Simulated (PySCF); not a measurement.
# CoCl₆ (-3): ligand-field states, part 2 of 3

PySCF 2.14.0. Atoms count from 0.

### 5 Ligand-field states: state-averaged CASSCF (bond length × 0.98) in water

Job settings and geometry (Å):

```
{"job": {"kind": "lf", "basis": {"metal": "x2c-TZVPall", "ligand": "x2c-SVPall"}, "nevpt": true, "solvent": "water", "reuse": true}, "charge": -3, "metal": "Co", "open_shell": "d6"}
Co     0.000000     0.000000     0.000000
Cl     0.000000     0.000000     2.209900
Cl     0.000000     0.000000    -2.209900
Cl     2.209900     0.000000     0.000000
Cl    -2.209900     0.000000     0.000000
Cl     0.000000     2.209900     0.000000
Cl    -0.000000    -2.209900     0.000000
```

Level: state-averaged CASSCF of the metal d shell, SC-NEVPT2 on the averaged canonical orbitals, state-interaction spin-orbit coupling.

What it wrote:

```text
basis functions 156, electrons 132, active (6e, 5o)
start from the orbitals of the previous structure
stage 1: DIIS on the effective Fock matrix, level shift 0.30
cycle   1  E = -4155.9011636325  dE = -4.156e+03  max|g| = 1.909e+00
cycle   2  E = -4156.6756510132  dE = -7.745e-01  max|g| = 2.522e-01
cycle   3  E = -4156.2601887726  dE =  4.155e-01  max|g| = 4.499e-01
cycle   4  E = -4155.6711132999  dE =  5.891e-01  max|g| = 7.610e-01
cycle   5  E = -4154.4325917969  dE =  1.239e+00  max|g| = 1.280e+00
cycle   6  E = -4154.4711750535  dE = -3.858e-02  max|g| = 1.170e+00
cycle   7  E = -4154.6785651951  dE = -2.074e-01  max|g| = 1.017e+00
cycle   8  E = -4154.9135098135  dE = -2.349e-01  max|g| = 1.038e+00
cycle   9  E = -4155.2577099611  dE = -3.442e-01  max|g| = 9.335e-01
cycle  10  E = -4155.0732546577  dE =  1.845e-01  max|g| = 1.091e+00
cycle  11  E = -4155.0968628890  dE = -2.361e-02  max|g| = 1.087e+00
cycle  12  E = -4155.9318913676  dE = -8.350e-01  max|g| = 6.504e-01
cycle  13  E = -4155.0296699721  dE =  9.022e-01  max|g| = 9.560e-01
cycle  14  E = -4155.2695042389  dE = -2.398e-01  max|g| = 8.814e-01
cycle  15  E = -4155.4078093749  dE = -1.383e-01  max|g| = 7.901e-01
stage 2: quasi-Newton rotations from the point of smallest gradient
cycle  17  E = -4156.7211631160  dE = -4.551e-02  max|g| = 8.401e-02
cycle  18  E = -4156.7228455188  dE = -1.682e-03  max|g| = 8.394e-02
cycle  19  E = -4156.7273072871  dE = -4.462e-03  max|g| = 2.626e-03
cycle  20  E = -4156.7273425288  dE = -3.524e-05  max|g| = 1.471e-03
cycle  21  E = -4156.7273469450  dE = -4.416e-06  max|g| = 3.653e-04
cycle  22  E = -4156.7273471013  dE = -1.563e-07  max|g| = 7.247e-05
cycle  23  E = -4156.7273471088  dE = -7.522e-09  max|g| = 1.130e-05
cycle  24  E = -4156.7273471091  dE = -3.056e-10  max|g| = 2.629e-06
converged average energy = -4156.7273471091

 mult deg   label        CASSCF/cm-1   NEVPT2/cm-1
   1   1   1A1g                0.0           0.0
   3   3   3T1g             -689.3       11571.3
   5   3   5T2g           -11628.7       11787.6
   3   3   3T2g             3938.4       18551.3
   1   3   1T1g             8618.3       20718.8
   3   3   3T1g             9246.2       30711.5
   5   2   5Eg              -401.7       30791.2
   3   3   3T2g            11426.9       32429.7
   1   3   1T2g            16857.6       34320.2
   3   3   3T1g            14697.8       36407.1
   3   2   3Eg             15285.8       38144.1
   3   3   3T2g            19020.0       39202.3
   1   3   1T2g            22804.0       40506.5
   1   2   1Eg             20826.0       41893.3
   1   1   1A1g            22555.7       43726.7
   3   1   3A2g            22573.9       48139.2
   1   3   1T1g            26601.4       49565.9
   3   2   3Eg             22743.4       50861.2
   1   3   1T2g            31219.2       50895.6
   1   1   1A2g            27373.1       51374.7
   3   3   3T1g            24294.2       52859.0
   3   3   3T2g            28139.4       54799.3
   3   1   3A1g            28155.8       56977.4
   3   3   3T1g            31980.3       57366.9
   1   2   1Eg             33689.9       59950.1
   3   2   3Eg             33709.6       60185.2
   1   3   1T2g            34807.6       60204.4
   1   2   1Eg             42274.0       63337.5
   1   1   1A2g            41543.4       64239.2
   1   1   1A1g            39620.1       66998.2
   1   3   1T1g            44652.4       68087.1
   3   1   3A2g            51525.8       69632.2
   3   3   3T1g            49259.0       71538.7
   1   3   1T2g            48997.9       72012.1
   1   3   1T2g            53288.1       75233.9
   3   3   3T2g            54578.9       76018.2
   3   3   3T1g            58823.9       81331.2
   1   3   1T1g            64416.0       85327.6
   1   2   1Eg             76904.3       87641.5
   1   1   1A1g            68651.1       88275.0
   1   2   1Eg             67031.9       92534.6
   1   3   1T2g            87323.6      103642.2
   1   1   1A1g           111626.4      121452.1

spin-orbit levels / cm-1
      0.00  x1  1A1g 0.99
  11105.82  x2  3T1g 0.66 5T2g 0.33
  11130.68  x3  3T1g 0.72 5T2g 0.28
  11267.38  x3  3T1g 0.53 5T2g 0.46
  11371.59  x1  5T2g 0.51 3T1g 0.48
  11469.43  x3  5T2g 0.93 3T1g 0.07
  11771.97  x3  5T2g 0.94 3T1g 0.05
  11997.35  x2  5T2g 0.66 3T1g 0.33
  12408.35  x3  5T2g 0.79 3T1g 0.21
  12683.67  x3  5T2g 0.59 3T1g 0.41
  12923.99  x1  3T1g 0.51 5T2g 0.48
  18362.99  x3  3T2g 0.94 1T1g 0.06
  18523.06  x2  3T2g 0.99
  18799.38  x3  3T2g 1.00
  18923.48  x1  3T2g 1.00
  20914.91  x3  1T1g 0.94 3T2g 0.06
  30243.61  x1  3T1g 0.51 5Eg 0.48
  30315.87  x3  3T1g 0.51 5Eg 0.48
  30341.63  x2  3T1g 0.56 5Eg 0.41
  30496.49  x3  3T1g 0.55 5Eg 0.44
  30831.54  x1  5Eg 0.99
  31107.83  x3  5Eg 0.55 3T1g 0.43
  31199.11  x2  5Eg 0.58 3T1g 0.38 3T2g 0.03
  31348.64  x3  5Eg 0.51 3T1g 0.46
  31442.43  x1  5Eg 0.51 3T1g 0.49
  32434.32  x3  3T2g 0.97
  32480.00  x2  3T2g 0.93 3T1g 0.06
```

Run time: 14 s. Hardware: 1 thread of Arm Neoverse V2, shared host; peak memory 0.42 GiB.

Warnings kept with the result: strongly covalent, metal-shell active space is small for this complex.

Key values:

| quantity | value |
| --- | --- |
| spin-orbit constant ζ | 511 cm⁻¹ |

Powder susceptibility:

| T (K) | χT (cm³ K/mol) | μ(eff) |
| --- | --- | --- |
| 2 | 0.000 | 0.05 |
| 20 | 0.003 | 0.15 |
| 100 | 0.015 | 0.35 |
| 300 | 0.045 | 0.60 |

### 6 Ligand-field states: state-averaged CASSCF (bond length × 1.02) in water

Job settings and geometry (Å):

```
{"job": {"kind": "lf", "basis": {"metal": "x2c-TZVPall", "ligand": "x2c-SVPall"}, "nevpt": true, "solvent": "water", "reuse": true}, "charge": -3, "metal": "Co", "open_shell": "d6"}
Co     0.000000     0.000000     0.000000
Cl     0.000000     0.000000     2.300100
Cl     0.000000     0.000000    -2.300100
Cl     2.300100     0.000000     0.000000
Cl    -2.300100     0.000000     0.000000
Cl     0.000000     2.300100     0.000000
Cl    -0.000000    -2.300100     0.000000
```

With the program's defaults for keys left out, this is: state-averaged CASSCF of the metal d shell, SC-NEVPT2 on the averaged canonical orbitals, state-interaction spin-orbit coupling.

What it wrote:

```text
basis functions 156, electrons 132, active (6e, 5o)
start from the orbitals of the previous structure
stage 1: DIIS on the effective Fock matrix, level shift 0.30
cycle   1  E = -4155.7413603544  dE = -4.156e+03  max|g| = 2.057e+00
cycle   2  E = -4156.6893963551  dE = -9.480e-01  max|g| = 2.824e-01
cycle   3  E = -4155.8074551386  dE =  8.819e-01  max|g| = 6.670e-01
cycle   4  E = -4156.7409599477  dE = -9.335e-01  max|g| = 1.921e-01
cycle   5  E = -4156.4467187388  dE =  2.942e-01  max|g| = 5.104e-01
cycle   6  E = -4155.3762408804  dE =  1.070e+00  max|g| = 9.151e-01
cycle   7  E = -4155.1637190231  dE =  2.125e-01  max|g| = 1.017e+00
cycle   8  E = -4155.3812463777  dE = -2.175e-01  max|g| = 9.507e-01
cycle   9  E = -4155.8137443714  dE = -4.325e-01  max|g| = 6.374e-01
cycle  10  E = -4155.3760761829  dE =  4.377e-01  max|g| = 9.787e-01
cycle  11  E = -4154.9889866168  dE =  3.871e-01  max|g| = 1.119e+00
cycle  12  E = -4154.7246674154  dE =  2.643e-01  max|g| = 1.377e+00
cycle  13  E = -4154.2766932396  dE =  4.480e-01  max|g| = 1.520e+00
cycle  14  E = -4154.8623346031  dE = -5.856e-01  max|g| = 1.208e+00
cycle  15  E = -4156.0447634411  dE = -1.182e+00  max|g| = 7.274e-01
stage 2: quasi-Newton rotations from the point of smallest gradient
cycle  18  E = -4156.7740218999  dE = -3.306e-02  max|g| = 6.919e-02
cycle  19  E = -4156.7829678673  dE = -8.946e-03  max|g| = 1.570e-02
cycle  20  E = -4156.7839314816  dE = -9.636e-04  max|g| = 5.188e-03
cycle  21  E = -4156.7840005836  dE = -6.910e-05  max|g| = 1.395e-03
cycle  22  E = -4156.7840074257  dE = -6.842e-06  max|g| = 2.319e-04
cycle  23  E = -4156.7840077876  dE = -3.619e-07  max|g| = 1.306e-04
cycle  24  E = -4156.7840078257  dE = -3.815e-08  max|g| = 4.705e-05
cycle  25  E = -4156.7840078295  dE = -3.804e-09  max|g| = 8.035e-06
converged average energy = -4156.7840078295

 mult deg   label        CASSCF/cm-1   NEVPT2/cm-1
   1   1   1A1g                0.0           0.0
   5   3   5T2g           -16705.9        4703.2
   3   3   3T1g            -3060.6        8065.7
   3   3   3T2g              970.1       14987.1
   1   3   1T1g             6589.9       17508.7
   5   2   5Eg             -7921.9       20807.0
   3   3   3T1g             4739.6       24223.2
   3   3   3T2g             7063.0       25870.7
   3   3   3T1g             9896.4       29677.4
   1   3   1T2g            13396.1       30485.4
   3   2   3Eg             10263.2       31898.0
   3   3   3T2g            14375.3       33602.3
   1   3   1T2g            18946.0       35367.4
   1   2   1Eg             16487.1       35619.8
   1   1   1A1g            18167.7       37472.2
   3   1   3A2g            16316.4       39914.3
   3   2   3Eg             16114.9       41204.2
   1   3   1T1g            21525.8       42978.9
   3   3   3T1g            17375.2       43729.3
   3   3   3T2g            21766.3       44857.8
   1   1   1A2g            22011.2       44865.1
   1   3   1T2g            26685.7       45231.1
   3   1   3A1g            21158.6       47552.6
   3   3   3T1g            24973.3       50458.3
   3   2   3Eg             27116.2       50986.9
   1   3   1T2g            28705.9       51183.7
   1   2   1Eg             27273.2       52123.8
   1   1   1A2g            36075.4       55513.7
   1   2   1Eg             36687.1       56151.3
   1   1   1A1g            32805.5       57850.4
   1   3   1T1g            38796.9       59382.9
   3   3   3T1g            43261.5       60772.1
   3   1   3A2g            46854.5       62547.4
   1   3   1T2g            48202.1       63194.1
   1   3   1T2g            42261.2       66163.1
   3   3   3T2g            48711.0       67387.0
   3   3   3T1g            52417.2       72004.8
   1   3   1T1g            58538.6       76912.2
   1   1   1A1g            62675.0       80711.6
   1   2   1Eg             59563.7       81181.1
   1   2   1Eg             73432.9       81936.2
   1   3   1T2g            81654.1       94916.2
   1   1   1A1g           106581.2      113030.0

spin-orbit levels / cm-1
      0.00  x1  1A1g 0.98
   4391.89  x3  5T2g 1.00
   4611.49  x2  5T2g 0.98
   4648.62  x3  5T2g 0.99
   4927.45  x1  5T2g 0.96 3T1g 0.04
   4986.91  x3  5T2g 0.97
   5023.55  x3  5T2g 0.97
   7979.38  x2  3T1g 0.98
   8035.48  x3  3T1g 0.97
   8554.55  x3  3T1g 0.96 5T2g 0.04
   8911.10  x1  3T1g 0.94 5T2g 0.04
  14864.91  x3  3T2g 0.94 1T1g 0.05
  15023.56  x2  3T2g 0.99
  15223.99  x3  3T2g 1.00
  15309.44  x1  3T2g 1.00
  17722.79  x3  1T1g 0.94 3T2g 0.05
  20828.67  x1  5Eg 0.97
  20850.94  x3  5Eg 0.97
  20869.24  x2  5Eg 0.98
  20891.97  x3  5Eg 0.99
  20914.49  x1  5Eg 1.00
  24294.10  x2  3T1g 0.91 3T2g 0.07
  24355.29  x3  3T1g 0.97
  24445.37  x3  3T1g 0.94 3T2g 0.03
  24464.95  x1  3T1g 0.97
  25868.23  x3  3T2g 0.96 3T1g 0.03
  25928.18  x2  3T2g 0.92 3T1g 0.07
```

Wall time 14 s (1 thread of Arm Neoverse V2, shared host); peak memory 0.42 GiB.

Key values:

| quantity | value |
| --- | --- |
| spin-orbit constant ζ | 519 cm⁻¹ |

Powder susceptibility:

| T (K) | χT (cm³ K/mol) | μ(eff) |
| --- | --- | --- |
| 2 | 0.000 | 0.06 |
| 20 | 0.004 | 0.18 |
| 100 | 0.019 | 0.39 |
| 300 | 0.058 | 0.68 |

### 7 Ligand-field states: state-averaged CASSCF (bond length × 1.05) in water

Job settings and geometry (Å):

```
{"job": {"kind": "lf", "basis": {"metal": "x2c-TZVPall", "ligand": "x2c-SVPall"}, "nevpt": true, "solvent": "water", "reuse": true}, "charge": -3, "metal": "Co", "open_shell": "d6"}
Co     0.000000     0.000000     0.000000
Cl     0.000000     0.000000     2.367800
Cl     0.000000     0.000000    -2.367800
Cl     2.367800     0.000000     0.000000
Cl    -2.367800     0.000000     0.000000
Cl     0.000000     2.367800     0.000000
Cl    -0.000000    -2.367800     0.000000
```

Method: state-averaged CASSCF of the metal d shell, SC-NEVPT2 on the averaged canonical orbitals, state-interaction spin-orbit coupling.

What it wrote:

```text
basis functions 156, electrons 132, active (6e, 5o)
start from the orbitals of the previous structure
stage 1: DIIS on the effective Fock matrix, level shift 0.30
cycle   1  E = -4156.3624331730  dE = -4.156e+03  max|g| = 1.280e+00
cycle   2  E = -4156.0853483391  dE =  2.771e-01  max|g| = 6.116e-01
cycle   3  E = -4156.1659649292  dE = -8.062e-02  max|g| = 1.206e+00
cycle   4  E = -4156.6811688768  dE = -5.152e-01  max|g| = 3.583e-01
cycle   5  E = -4156.1757283778  dE =  5.054e-01  max|g| = 4.292e-01
cycle   6  E = -4154.7342610413  dE =  1.441e+00  max|g| = 1.182e+00
cycle   7  E = -4153.5463856869  dE =  1.188e+00  max|g| = 1.741e+00
cycle   8  E = -4156.2534578035  dE = -2.707e+00  max|g| = 5.202e-01
cycle   9  E = -4155.0960816934  dE =  1.157e+00  max|g| = 9.706e-01
cycle  10  E = -4156.4333912380  dE = -1.337e+00  max|g| = 3.986e-01
cycle  11  E = -4155.6543796801  dE =  7.790e-01  max|g| = 7.874e-01
cycle  12  E = -4156.1901220811  dE = -5.357e-01  max|g| = 5.809e-01
cycle  13  E = -4156.0688704290  dE =  1.213e-01  max|g| = 6.337e-01
cycle  14  E = -4154.7771951053  dE =  1.292e+00  max|g| = 1.264e+00
cycle  15  E = -4155.0985708536  dE = -3.214e-01  max|g| = 1.114e+00
stage 2: quasi-Newton rotations from the point of smallest gradient
cycle  17  E = -4156.6950748701  dE = -1.391e-02  max|g| = 3.200e-01
cycle  18  E = -4156.7962235050  dE = -1.011e-01  max|g| = 1.171e-01
cycle  19  E = -4156.8004143052  dE = -4.191e-03  max|g| = 8.212e-02
cycle  20  E = -4156.8056472759  dE = -5.233e-03  max|g| = 2.483e-02
cycle  21  E = -4156.8058398698  dE = -1.926e-04  max|g| = 6.441e-03
cycle  22  E = -4156.8058693760  dE = -2.951e-05  max|g| = 4.143e-04
cycle  23  E = -4156.8058698162  dE = -4.402e-07  max|g| = 1.595e-04
cycle  24  E = -4156.8058698556  dE = -3.947e-08  max|g| = 3.494e-05
cycle  25  E = -4156.8058698581  dE = -2.484e-09  max|g| = 9.558e-06
converged average energy = -4156.8058698581

 mult deg   label        CASSCF/cm-1   NEVPT2/cm-1
   1   1   1A1g                0.0           0.0
   5   3   5T2g           -19680.2         641.5
   3   3   3T1g            -4467.3        6075.3
   3   3   3T2g             -868.8       12922.6
   5   2   5Eg            -12336.0       15055.9
   1   3   1T1g             5393.2       15675.9
   3   3   3T1g             2090.2       20499.1
   3   3   3T2g             4519.4       22095.5
   3   3   3T1g             7048.2       25801.1
   1   3   1T2g            11241.7       27963.0
   3   2   3Eg              7174.8       28389.5
   3   3   3T2g            11462.0       30467.7
   1   2   1Eg             13930.8       32031.3
   1   3   1T2g            16560.0       32878.9
   1   1   1A1g            15569.9       33894.6
   3   1   3A2g            12601.8       35108.4
   3   2   3Eg             12327.5       35574.3
   3   3   3T1g            13292.0       38388.9
   3   3   3T2g            18223.2       39082.2
   1   3   1T1g            18462.4       39105.8
   1   1   1A2g            18736.3       40943.4
   1   3   1T2g            23859.5       41945.7
   3   1   3A1g            17050.5       42131.2
   3   2   3Eg             23273.5       45697.4
   3   3   3T1g            20528.1       45827.7
   1   3   1T2g            25186.0       45838.3
   1   2   1Eg             23405.6       47439.5
   1   1   1A2g            32983.5       50681.1
   1   2   1Eg             33244.4       51959.7
   1   1   1A1g            28787.8       52502.8
   1   3   1T1g            35418.4       54453.2
   3   3   3T1g            40066.1       55160.5
   1   3   1T2g            45689.9       58372.1
   3   1   3A2g            44154.5       58573.4
   1   3   1T2g            38057.6       60599.1
   3   3   3T2g            45330.3       62460.6
   3   3   3T1g            48734.6       66780.7
   1   3   1T1g            55109.6       72078.8
   1   2   1Eg             55426.9       74812.5
   1   1   1A1g            59071.3       76167.7
   1   2   1Eg             71404.9       78698.1
   1   3   1T2g            78421.9       89998.2
   1   1   1A1g           103775.4      108366.1

spin-orbit levels / cm-1
      0.00  x1  1A1g 0.95 3T1g 0.03
    383.98  x3  5T2g 1.00
    623.83  x2  5T2g 0.99
    650.99  x3  5T2g 1.00
    986.93  x1  5T2g 0.97
   1018.20  x3  5T2g 0.99
   1051.58  x3  5T2g 0.99
   6014.35  x2  3T1g 0.99
   6054.39  x3  3T1g 0.99
   6574.54  x3  3T1g 0.98
   6964.14  x1  3T1g 0.96
  12876.15  x3  3T2g 0.95 1T1g 0.05
  13030.76  x2  3T2g 0.99
  13163.31  x3  3T2g 0.99
  13213.10  x1  3T2g 0.99
  15174.24  x1  5Eg 0.98
  15189.89  x3  5Eg 0.98
  15207.10  x2  5Eg 0.98
  15222.33  x3  5Eg 0.99
  15237.32  x1  5Eg 0.99
  15919.39  x3  1T1g 0.93 3T2g 0.05
  20594.28  x2  3T1g 0.90 3T2g 0.09
  20680.88  x3  3T1g 0.98
  20741.99  x1  3T1g 0.99
  20755.56  x3  3T1g 0.93 3T2g 0.04
  22110.19  x3  3T2g 0.95 3T1g 0.04
  22182.29  x2  3T2g 0.91 3T1g 0.09
```

Wall time 14 s (1 thread of Arm Neoverse V2, shared host); peak memory 0.43 GiB.

From this job:

| quantity | value |
| --- | --- |
| spin-orbit constant ζ | 524 cm⁻¹ |

Powder susceptibility:

| T (K) | χT (cm³ K/mol) | μ(eff) |
| --- | --- | --- |
| 2 | 0.001 | 0.07 |
| 20 | 0.006 | 0.22 |
| 100 | 0.078 | 0.79 |
| 300 | 1.819 | 3.81 |

[end of part 2 of 3]
